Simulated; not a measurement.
This script for a single point in a Gaussian basis of CH₄ClSb, SMILES [CH3][SbH][Cl] with the program, Python API holds a mistake.

`energy_ch4clsb.py`:
```python
'''Single point of CH4ClSb.'''

from pathlib import Path

import dft as az
from ase import Atoms

BASIS = 'x2c-TZVPPall'
LEVEL = 'mp2'

atoms = Atoms(['C', 'Sb', 'Cl', 'H', 'H', 'H', 'H'], positions=[
    (-0.6895, 0.4452, -0.0946),
    (0.3829, -1.3385, -0.3921),
    (1.3439, -1.1477, 1.7775),
    (0.0058, 1.2924, 0.2849),
    (-1.5591, 0.301, 0.597),
    (-1.1626, 0.8329, -1.0791),
    (1.7397, -0.4534, -1.1394),
])
mol = az.Crystal.molecule_from_ase(atoms)

calc = (
    mol
    .basis(gaussian=BASIS)
    .correlation(LEVEL)
    .orbitals()
)
outcome = calc.run(threads=1, runs_dir='out')
r = outcome.report

print('reference energy %16.6f eV' % r['reference_energy_ev'])
print('total energy     %16.6f eV' % r['free_energy_ev'])
print('occupied orbitals outside the frozen core (up, down):', r['n_occupied'], ' frozen:', r['n_frozen'], ' virtual:', r['n_virtual'])

parts = r['correlation']
for name in ('random_phase', 'coupled_cluster', 'perturbative'):
    if name in parts:
        print(f'{name:16s} {parts[name]["energy"]["hartree"]:12.7f} Ha')
if 'second_order' in parts:
    pair = parts['second_order']
    print(f'MP2 same spin {pair["same_spin"]["hartree"]:.7f} Ha, opposite spin {pair["opposite_spin"]["hartree"]:.7f} Ha')

state = r['mean_field']['state']
print(f'mean field: {state["energy"]["hartree"]:.7f} Ha, <S^2> = {abs(state["spin_squared"]):.4f}, stability: {state.get("stability", {}).get("kind")}')

lines = Path(r['orbitals_path']).read_text().splitlines()
field_of = lambda key: [line.split('=')[1].strip() for line in lines if line.startswith(key)]
orbitals = [(27.211386 * float(e), s, float(n)) for e, s, n in zip(field_of('Ene='), field_of('Spin='), field_of('Occup='))]
homo = max(e for e, _, n in orbitals if n > 0.5)
lumo = min(e for e, _, n in orbitals if n < 0.5)
for e, spin, n in sorted(orbitals):
    if homo - 6 < e < lumo + 5:
        print(f'{spin:6s} {e:10.3f} eV  occupation {n:.0f}')
```

Running `python energy_ch4clsb.py` prints:
```text
Traceback (most recent call last):
  File "energy_ch4clsb.py", line 24, in <module>
    .basis(gaussian=BASIS)
     ^^^^^
AttributeError: 'Crystal' object has no attribute 'basis'
```

Find the fault and give the corrected script.

The fault: settings are called on the crystal, without .calculation(). The correction:

```diff
--- before
+++ after
@@ -22,3 +22,3 @@
 calc = (
-    mol
+    mol.calculation()
     .basis(gaussian=BASIS)
```

The mended script runs so:

```console
$ python energy_ch4clsb.py
reference energy   -189915.441811 eV
total energy       -189935.647768 eV
occupied orbitals outside the frozen core (up, down): [15, 15]  frozen: 24  virtual: [150, 150]
MP2 same spin -0.2094653 Ha, opposite spin -0.5330899 Ha
mean field: -6979.2637572 Ha, <S^2> = 0.0000, stability: minimum
Alpha     -15.487 eV  occupation 2
Alpha     -15.052 eV  occupation 2
Alpha     -13.008 eV  occupation 2
Alpha     -12.899 eV  occupation 2
Alpha     -12.222 eV  occupation 2
Alpha     -11.432 eV  occupation 2
Alpha      -9.866 eV  occupation 2
Alpha       1.816 eV  occupation 0
Alpha       2.442 eV  occupation 0
Alpha       4.037 eV  occupation 0
Alpha       4.843 eV  occupation 0
Alpha       5.607 eV  occupation 0
Alpha       5.748 eV  occupation 0
```

Reading the output:
- Total energies depend on the basis set; only differences at equal settings carry meaning.
- The geometry is a force-field or estimated start, not a minimum of this method, and the basis set is short of its limit.
- Alpha marks a spatial orbital of a restricted run, filled by both spins.
- Levels such as HOMO and LUMO are orbital energies: in Hartree-Fock the gap is too wide and the LUMO hangs on the basis.
- S² is that of the Hartree-Fock reference.
- Finished in 8.9 s on 1 thread of Arm Neoverse V2, on a shared host, peak memory 0.48 GiB.
